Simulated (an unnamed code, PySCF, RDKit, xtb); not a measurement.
# Solving BSiNH3F+, step by step, part 2 of 2

Only the formula BSiNH3F+ is given (charge +1, odd number of electrons). Aim: find the structure of lowest free energy at 298.15 K, then its properties.

xtb, the unnamed code and PySCF; isolated molecules. Earlier steps stand in the parts before.

## 12. c543d at CCSD(T)/def2-SVP

input.yaml

```yaml
crystal:
  periodic: [false, false, false]
  atoms:
    - {symbol: B, position_ang: [-0.054146, 0.329050, -0.166492]}
    - {symbol: F, position_ang: [-1.439286, 0.834880, -0.358646]}
    - {symbol: N, position_ang: [0.641776, 1.166961, -1.030360]}
    - {symbol: Si, position_ang: [-0.740901, 2.074981, -1.596901]}
    - {symbol: H, position_ang: [0.124587, -0.560361, 0.597445]}
    - {symbol: H, position_ang: [1.635699, 1.154775, -1.254478]}
    - {symbol: H, position_ang: [-1.020127, 3.390189, -0.942769]}
basis:
  gaussian: {orbitals: def2-SVP}
magnetization: {spin_polarized: true, initial_magnetization: 1}
scf: {omitted_lower_state_checks: [cluster_reference]}
total_charge: 1
correlation: {method: ccsd_t, frozen_orbitals: {"N": 1, H: 0, F: 1, Si: 5, B: 1}}
```

On the command line:

```
dft run input.yaml --threads 1 --pin off --max-ram 2610MiB --events-out events.jsonl --progress --plain --runs-dir runs
```

The program printed (excerpt; [...] marks lines left out):

```text
Warning: RAYON_NUM_THREADS=1 ignored (pool sized by the plan → 1); use --threads N
Functional definition: HF
  name "HF"
[...]
734 factors; integrals over basis functions are off by at most 9.5e-4 eV
[...]
mean field -12757.04338277 eV, -468.8126972821 hartree, gradient 1.4e-6 eV, S^2 0.756175; 0 other end points of the search recorded, 0 dependent functions left out
8 core orbitals not correlated: weight in the atoms' cores, before any rotation towards them, 1.000 or more for the frozen orbitals, at most 0.000 for the correlated occupied ones
reference -12757.04338277 eV, -468.8126972821 hartree; 11, 10 occupied and 56, 57 virtual orbitals, 734 factors
second order -13.39853155 eV of doubles, -0.00000000 eV of singles
cycle   1  -13.71152816 eV  change   -3.1e-1 eV  update   9.3e-2
[...]
cycle  11  -14.19299083 eV  change   -2.0e-5 eV  update   1.3e-5
perturbative correction -0.37213694 eV, -0.0136757803 hartree
Total energy: -12771.60851054 eV, -469.3479558552 hartree
Checks for a lower state left out: cluster_reference
```

Run time: 6.6 s. Hardware: 1 thread of Intel Xeon 6975P-C (Granite Rapids), shared host.

## 13. The ranking

Energies in kcal/mol from c645b; G adds the thermal terms to the CCSD(T)/def2-SVP + MP2/def2-TZVPP - MP2/def2-SVP energy.

```tsv
label	SMILES	spin	r2SCAN-D4/def2-SVP, relaxed	HF/def2-SVP	MP2/def2-SVP	CCSD(T)/def2-SVP + MP2/def2-TZVPP - MP2/def2-SVP	G	share at equilibrium	T1
c645b	FB[NH+]=[SiH]	doublet	0.0	0.0	0.0	0.0	0.0	81.7 %	0.018
c543d	[BH]1[NH][SiH][F]1 ‡	doublet	0.1	4.8	1.9	0.5	0.9	18.3 %	0.016
c337a	[F][B]1[NH][SiH2]1 ‡	doublet	8.0	20.6	13.6	12.8	11.3	< 0.1 %	0.016
```

‡ marks the bonded skeleton alone, with all bonds drawn single: no Lewis structure was assigned that passes a check against the bond lengths.

Lowest found: c645b, `FB[NH+]=[SiH]`, a doublet of point group Cs. Bond lengths: B1–F2 1.308 Å, B1–N3 1.487 Å, N3–Si4 1.676 Å, B1–H5 1.195 Å, N3–H6 1.026 Å, Si4–H7 1.498 Å. Angles: F2–B1–N3 116.1°, B1–N3–Si4 126.0°, F2–B1–H5 124.1°, N3–B1–H5 119.8°, B1–N3–H6 114.8°, Si4–N3–H6 119.2°, N3–Si4–H7 116.9°.

```xyz
7

B    -1.1893    1.5462    1.1588
F    -1.2919    0.8494    0.0566
N    -0.0748    2.5286    1.2089
Si    1.0426    2.8141   -0.0071
H    -1.9243    1.4335    2.0948
H    -0.0127    3.0639    2.0816
H     0.9043    2.0040   -1.2591
```

## 14. Density, orbitals and dipole (PBE0/def2-TZVPD)

input.yaml

```yaml
basis:
  gaussian:
    orbitals: def2-TZVPD
crystal:
  periodic: [false, false, false]
  atoms:
    - {symbol: B, position_ang: [-1.189265, 1.546181, 1.158836]}
    - {symbol: F, position_ang: [-1.291920, 0.849382, 0.056635]}
    - {symbol: "N", position_ang: [-0.074777, 2.528639, 1.208894]}
    - {symbol: Si, position_ang: [1.042553, 2.814094, -0.007111]}
    - {symbol: H, position_ang: [-1.924318, 1.433455, 2.094781]}
    - {symbol: H, position_ang: [-0.012711, 3.063909, 2.081570]}
    - {symbol: H, position_ang: [0.904256, 2.003964, -1.259100]}
total_charge: 1
output: {forces: true, orbitals: {seedname: orbitals}}
magnetization:
  spin_polarized: true
  initial_magnetization: 1
hamiltonian:
  xc: {name: PBE0}
```

On the command line:

```
dft run input.yaml --threads 1 --pin off --max-ram 2610MiB --events-out events.jsonl --progress --plain --runs-dir runs
```

The program printed (excerpt; [...] marks lines left out):

```text
Warning: RAYON_NUM_THREADS=1 ignored (pool sized by the plan → 1); use --threads N
Functional definition: PBE0
  name "PBE0"
[...]
990 factors; their error is unknown
[...]
mean field -12796.51906754 eV, -470.2634019400 hartree, gradient 8.4e-5 eV, S^2 0.754882; 0 other end points of the search recorded, 0 dependent functions left out
[...]
reference -12796.51910316 eV, -470.2634032491 hartree; 19, 18 occupied and 165, 166 virtual orbitals, 990 factors
[...]
Atom 2 at    -0.074777     2.528639     1.208894 Å, force     0.152701     0.082346    -0.087739 eV/Å
Atom 3 at     1.042553     2.814094    -0.007111 Å, force    -0.421802    -0.145760     0.390243 eV/Å
Atom 4 at    -1.924318     1.433455     2.094781 Å, force     0.142750     0.006994    -0.208754 eV/Å
Atom 5 at    -0.012711     3.063909     2.081570 Å, force     0.005028    -0.182277    -0.337719 eV/Å
Atom 6 at     0.904256     2.003964    -1.259100 Å, force     0.010992     0.029369     0.036122 eV/Å
Dipole moment:     0.738777     0.660727     0.050365 e Å
```

It took 6 s on 1 thread of Intel Xeon 6975P-C (Granite Rapids), shared host.

## 15. Frequencies after a tight-binding relaxation (GFN2-xTB)

start.xyz

```xyz
7
c645b
B     -1.189265     1.546181     1.158836
F     -1.291920     0.849382     0.056635
N     -0.074777     2.528639     1.208894
Si     1.042553     2.814094    -0.007111
H     -1.924318     1.433455     2.094781
H     -0.012711     3.063909     2.081570
H      0.904256     2.003964    -1.259100
```

On the command line:

```
xtb start.xyz --gfn 2 --ohess tight --chrg 1 --uhf 1
```

The program printed (excerpt; [...] marks lines left out):

```text
[...]
         ::                     SUMMARY                     ::
         :::::::::::::::::::::::::::::::::::::::::::::::::::::
         :: total energy             -11.743856005900 Eh    ::
         :: gradient norm              0.000145330267 Eh/a0 ::
         :: HOMO-LUMO gap              1.674531207252 eV    ::
         ::.................................................::
         :: SCC energy               -11.833967040553 Eh    ::
         :: -> isotropic ES            0.146948397766 Eh    ::
         :: -> anisotropic ES         -0.008820503340 Eh    ::
         :: -> anisotropic XC         -0.005330657559 Eh    ::
         :: -> dispersion             -0.002719477317 Eh    ::
         :: repulsion energy           0.090111034653 Eh    ::
         :: add. restraining           0.000000000000 Eh    ::
         :: total charge               1.000000000000 e     ::
         :::::::::::::::::::::::::::::::::::::::::::::::::::::
[...]
          | TOTAL ENERGY              -11.743856005904 Eh   |
          | TOTAL ENTHALPY            -11.699893018656 Eh   |
          | TOTAL FREE ENERGY         -11.734759446572 Eh   |
          | GRADIENT NORM               0.000144887593 Eh/α |
[...]
```

## 16. Electronic excitations (TD-CAM-B3LYP/def2-SVPD)

input.py

```python
from pyscf import gto, dft, tdscf

molecule = gto.M(
    atom=[
    ('B', (-1.189265, 1.546181, 1.158836)),
    ('F', (-1.291920, 0.849382, 0.056635)),
    ('N', (-0.074777, 2.528639, 1.208894)),
    ('Si', (1.042553, 2.814094, -0.007111)),
    ('H', (-1.924318, 1.433455, 2.094781)),
    ('H', (-0.012711, 3.063909, 2.081570)),
    ('H', (0.904256, 2.003964, -1.259100)),
],
    max_memory=1860,
    verbose=3,
    spin=1,
    basis='def2-svpd',
    charge=1,
)

myscf = dft.UKS(molecule, xc='cam-b3lyp')
myscf = myscf.density_fit(auxbasis='def2-universal-jkfit')
myscf.grids.level = 2
myscf.max_cycle = 100
myscf.kernel()
if not myscf.converged:
    myscf = myscf.newton().run(myscf.mo_coeff, myscf.mo_occ)

etot = myscf.e_tot
print('E = %.10f Eh' % etot)

td = tdscf.TDA(myscf)
td.nstates = 5
td.kernel()
td.analyze()
roots = td.e * 27.211386
osc = td.oscillator_strength()
print('state   eV      nm      f')
for i, (w, f) in enumerate(zip(roots, osc), 1):
    print('%3d %9.4f %8.1f %9.5f' % (i, w, 1239.842 / w, f))
```

On the command line:

```
OMP_NUM_THREADS=1 python input.py
```

The program printed:

```text
WARN: HOMO -0.204420679700954 >= LUMO -0.204420679700953

converged SCF energy = -470.218915454968  <S^2> = 0.75409007  2S+1 = 2.0040859
E = -470.2189154550 Eh
Excitation energies (eV)
[3.25416471 3.8733773  4.55079121 4.83774076 5.75607399]

** Excitation energies and oscillator strengths **
state   eV      nm      f
  1    3.2542    381.0   0.01122
  2    3.8734    320.1   0.00772
  3    4.5508    272.4   0.00725
  4    4.8377    256.3   0.00616
  5    5.7561    215.4   0.00001
```

The roots found:

```tsv
excited state	energy (eV)	strength
1	3.254	0.0112
2	3.873	0.0077
3	4.551	0.0073
4	4.838	0.0062
5	5.756	0.0000
```

## 17. One electron fewer at the same geometry (PBE0/def2-TZVPD)

input.yaml

```yaml
crystal:
  periodic: [false, false, false]
  atoms:
    - symbol: B
      position_ang: [-1.189265, 1.546181, 1.158836]
    - symbol: F
      position_ang: [-1.291920, 0.849382, 0.056635]
    - symbol: "N"
      position_ang: [-0.074777, 2.528639, 1.208894]
    - symbol: Si
      position_ang: [1.042553, 2.814094, -0.007111]
    - symbol: H
      position_ang: [-1.924318, 1.433455, 2.094781]
    - symbol: H
      position_ang: [-0.012711, 3.063909, 2.081570]
    - symbol: H
      position_ang: [0.904256, 2.003964, -1.259100]
basis:
  gaussian:
    orbitals: def2-TZVPD
total_charge: 2
hamiltonian:
  xc: pbe0
```

On the command line:

```
dft run input.yaml --threads 1 --pin off --max-ram 2610MiB --events-out events.jsonl --progress --plain --runs-dir runs
```

The program printed (excerpt; [...] marks lines left out):

```text
Warning: RAYON_NUM_THREADS=1 ignored (pool sized by the plan → 1); use --threads N
[... 2 set-up lines as earlier in the session ...]
[...]
990 factors; their error is unknown
[...]
mean field -12780.01318454 eV, -469.6568219279 hartree, gradient 7.4e-5 eV, S^2 0.000000; 0 other end points of the search recorded, 0 dependent functions left out
reference -12780.01321786 eV, -469.6568231522 hartree; 18, 18 occupied and 166, 166 virtual orbitals, 990 factors
Total energy: -12780.01321786 eV, -469.6568231522 hartree
```

Wall time 3.6 s (1 thread of Intel Xeon 6975P-C (Granite Rapids), shared host).

Difference from the parent: 16.51 eV. Only this spin of the product was run; a higher spin can lie lower.

## 18. One electron more at the same geometry (PBE0/def2-TZVPD)

input.yaml

```yaml
crystal:
  periodic: [false, false, false]
  atoms:
    - {symbol: B, position_ang: [-1.189265, 1.546181, 1.158836]}
    - {symbol: F, position_ang: [-1.291920, 0.849382, 0.056635]}
    - {symbol: N, position_ang: [-0.074777, 2.528639, 1.208894]}
    - {symbol: Si, position_ang: [1.042553, 2.814094, -0.007111]}
    - {symbol: H, position_ang: [-1.924318, 1.433455, 2.094781]}
    - {symbol: H, position_ang: [-0.012711, 3.063909, 2.081570]}
    - {symbol: H, position_ang: [0.904256, 2.003964, -1.259100]}
basis:
  gaussian:
    orbitals: def2-TZVPD
hamiltonian:
  xc: pbe0
scf:
  lower_state_search: "off"
```

On the command line:

```
dft run input.yaml --threads 1 --pin off --max-ram 2610MiB --events-out events.jsonl --progress --plain --runs-dir runs
```

The program printed (excerpt; [...] marks lines left out):

```text
Warning: RAYON_NUM_THREADS=1 ignored (pool sized by the plan → 1); use --threads N
[... 2 set-up lines as earlier in the session ...]
[...]
990 factors; their error is unknown
[...]
mean field -12804.46325285 eV, -470.5553453653 hartree, gradient 3.7e-6 eV, S^2 0.000000; 0 other end points of the search recorded, 0 dependent functions left out
reference -12804.46329067 eV, -470.5553467550 hartree; 19, 19 occupied and 165, 165 virtual orbitals, 990 factors
Total energy: -12804.46329067 eV, -470.5553467550 hartree
Checks for a lower state left out: stability, starts, cluster_reference, orbital_swaps, neighbouring_geometries, increment
```

It took 2 s on 1 thread of Intel Xeon 6975P-C (Granite Rapids), shared host.

Parent less the species with the added electron: 7.94 eV.

## 19. The quartet at the same geometry (PBE0/def2-TZVPD)

Edit input.yaml of step 18 so:

```diff
@@ -11,7 +11,5 @@
 basis:
-  gaussian:
-    orbitals: def2-TZVPD
-hamiltonian:
-  xc: pbe0
-scf:
-  lower_state_search: "off"
+  gaussian: {orbitals: def2-TZVPD}
+total_charge: 1
+magnetization: {spin_polarized: true, initial_magnetization: 3}
+hamiltonian: {xc: {name: PBE0}}
```

On the command line:

```
dft run input.yaml --threads 1 --pin off --max-ram 2610MiB --events-out events.jsonl --progress --plain --runs-dir runs
```

The program printed (excerpt; [...] marks lines left out):

```text
Warning: RAYON_NUM_THREADS=1 ignored (pool sized by the plan → 1); use --threads N
[... 2 set-up lines as earlier in the session ...]
[...]
990 factors; their error is unknown
[...]
mean field -12792.02383639 eV, -470.0982052423 hartree, gradient 2.1e-5 eV, S^2 3.755863; 2 other end points of the search recorded, 0 dependent functions left out
reference -12792.02387197 eV, -470.0982065498 hartree; 20, 17 occupied and 164, 167 virtual orbitals, 990 factors
Total energy: -12792.02387197 eV, -470.0982065498 hartree
```

Wall time 7.2 s (1 thread of Intel Xeon 6975P-C (Granite Rapids), shared host).

It lies 4.50 eV above the doublet.

## 20. Stability of the SCF solution (PBE0/def2-SVP)

job.py

```python
# FB[NH+]=[SiH]
from pyscf import gto, dft

mol = gto.M(
    atom=[
    ('B', (-1.189265, 1.546181, 1.158836)),
    ('F', (-1.291920, 0.849382, 0.056635)),
    ('N', (-0.074777, 2.528639, 1.208894)),
    ('Si', (1.042553, 2.814094, -0.007111)),
    ('H', (-1.924318, 1.433455, 2.094781)),
    ('H', (-0.012711, 3.063909, 2.081570)),
    ('H', (0.904256, 2.003964, -1.259100)),
],
    spin=1,
    basis='def2-svp',
    verbose=3,
    charge=1,
    max_memory=1860,
)

mf = dft.UKS(mol, xc='pbe0')
mf = mf.density_fit(auxbasis='def2-universal-jkfit')
mf.max_cycle = 100
mf.grids.level = 3
mf.kernel()
if not mf.converged:
    mf = mf.newton().run(mf.mo_coeff, mf.mo_occ)

e_tot = mf.e_tot
print('E = %.10f Eh' % e_tot)
mo_i, mo_e, stable_i, stable_e = mf.stability(internal=True, external=True, return_status=True)
print('stable: internal', stable_i, 'external', stable_e)
```

On the command line:

```
OMP_NUM_THREADS=1 python job.py
```

The program printed:

```text
WARN: HOMO -0.210070619448894 >= LUMO -0.210070619448894

converged SCF energy = -469.948074118006  <S^2> = 0.75445875  2S+1 = 2.0044538
E = -469.9480741180 Eh
<class 'pyscf.df.df_jk.DFUKS'> wavefunction is stable in the internal stability analysis
<class 'pyscf.df.df_jk.DFUKS'> wavefunction is stable in the real -> complex stability analysis
<class 'pyscf.df.df_jk.DFUKS'> wavefunction has an UHF/UKS -> GHF/GKS instability
stable: internal True external False
```

The stability test raises a flag; for an open shell a flag towards a general spinor solution can be the free rotation of the spin.

## 21. Results

What follows sums up all 2 parts.

```
                                                     quantity                                                                                value
                                       lowest structure found                                                           FB[NH+]=[SiH], doublet, Cs
                                                next finalist                              [BH]1[NH][SiH][F]1 ‡, doublet, 0.9 kcal/mol higher in G
                    share at equilibrium, among the finalists                                                                               81.7 %
                                                       funnel  88 starts, 39 minima at GFN2-xTB, 17 screening runs, 3 rescued, 6 relaxed, 3 ranked
harmonic wavenumbers, lowest and highest (r2SCAN-D4/def2-SVP)                                                                    162 and 3517 cm⁻¹
                          rotational constants, same geometry                                                          0.4986, 0.1309, 0.1037 cm⁻¹
         HOMO energy (highest over α and β) (PBE0/def2-TZVPD)                                                                            -14.10 eV
          LUMO energy (lowest over α and β) (PBE0/def2-TZVPD)                                                                            -10.03 eV
                   lowest excitation (TD-CAM-B3LYP/def2-SVPD)                                                                  3.25 eV (f = 0.011)
 vertical ionisation energy (to the singlet ion of charge +2)                                                                             16.51 eV
               vertical recombination energy (electron added)                                                                              7.94 eV
                                vertical quartet less doublet                                                                             +4.50 eV
```

**Reading.** The lowest structure found is `FB[NH+]=[SiH]`. Its margin of 0.9 kcal/mol is inside the likely error of CCSD(T)/def2-SVP + MP2/def2-TZVPP - MP2/def2-SVP with harmonic terms (about 1.5 kcal/mol), so the order of the first two is not settled. r2SCAN-D4/def2-SVP, relaxed, HF/def2-SVP and MP2/def2-SVP already put its bonding pattern lowest among the structures in one piece. 4 minima inside the window were never screened. The stability test raises a flag; for an open shell a flag towards a general spinor solution can be the free rotation of the spin. The search is not exhaustive (a finite list of starts, one conformer a finalist), so a lower isomer can't be ruled out. Patterns outside the rules of the enumeration were met only by chance.

‡ marks the bonded skeleton alone, with all bonds drawn single: no Lewis structure was assigned that passes a check against the bond lengths.
